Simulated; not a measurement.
# Be2B: the cost of one run

Computed with an electronic-structure code (DFT PBE, scalar-relativistic, plane waves, PAW, unless a step's input says otherwise).

2 further runs of the same task are left out: 1 that didn't finish, 1 set aside as unsound or not needed.

### 1 Starting point

It takes space group Fm-3m (No. 225, cubic). Conventional cell: a = 4.670 Å, b = 4.670 Å, c = 4.670 Å, α = 90.00°, β = 90.00°, γ = 90.00°. Around Be (site symmetry -43m) lie 4 B at 2.02 Å. Around B (site symmetry m-3m) lie 8 Be at 2.02 Å.

Structure file:

```cif
data_structure
_symmetry_space_group_name_H-M 'P 1'
_symmetry_Int_Tables_number 1
_cell_length_a 3.3022
_cell_length_b 3.3022
_cell_length_c 3.3022
_cell_angle_alpha 60.000
_cell_angle_beta 60.000
_cell_angle_gamma 60.000
_cell_volume 25.46
loop_
_atom_site_label
_atom_site_type_symbol
_atom_site_fract_x
_atom_site_fract_y
_atom_site_fract_z
_atom_site_occupancy
Be1 Be 0.25000 0.25000 0.25000 1
Be2 Be 0.75000 0.75000 0.75000 1
B1 B 0.00000 0.00000 0.00000 1
```

The structure comes from the Crystallography Open Database.

### 2 A change within a subgroup

Against the listed cell: strain xx, yy, zz, yz, xz, xy = +6.4, +6.4, -2.6, +0.0, +0.0, +0.0 %.

input.yaml

```yaml
crystal:
  lattice:
    - [0.0, 2.4853273, 2.2751773]
    - [2.4853273, 0.0, 2.2751773]
    - [2.4853273, 2.4853273, 0.0]
  atoms:
    - { symbol: Be, position: [0.25, 0.25, 0.25] }
    - { symbol: Be, position: [0.75, 0.75, 0.75] }
    - { symbol: B, position: [0.0, 0.0, 0.0] }
basis:
  ecutwfc: 420
kpoints:
  mp_grid: { grid: [14, 14, 14] }
hamiltonian:
  xc: pbe
scf:
  occupations: { method: gaussian, width: 0.1 }
output:
  forces: true
  stress: true
  eigenvalues: true
```

Launch:

```bash
> dft run input.yaml --threads 1 --pin off --max-ram 1331MiB --backend cpu --events-out ev --progress --plain --runs-dir out
```

What time and memory should one allow on 1 thread of an x86-64 CPU, shared host?

About 6.9 s, with a peak of 0.36 GiB.
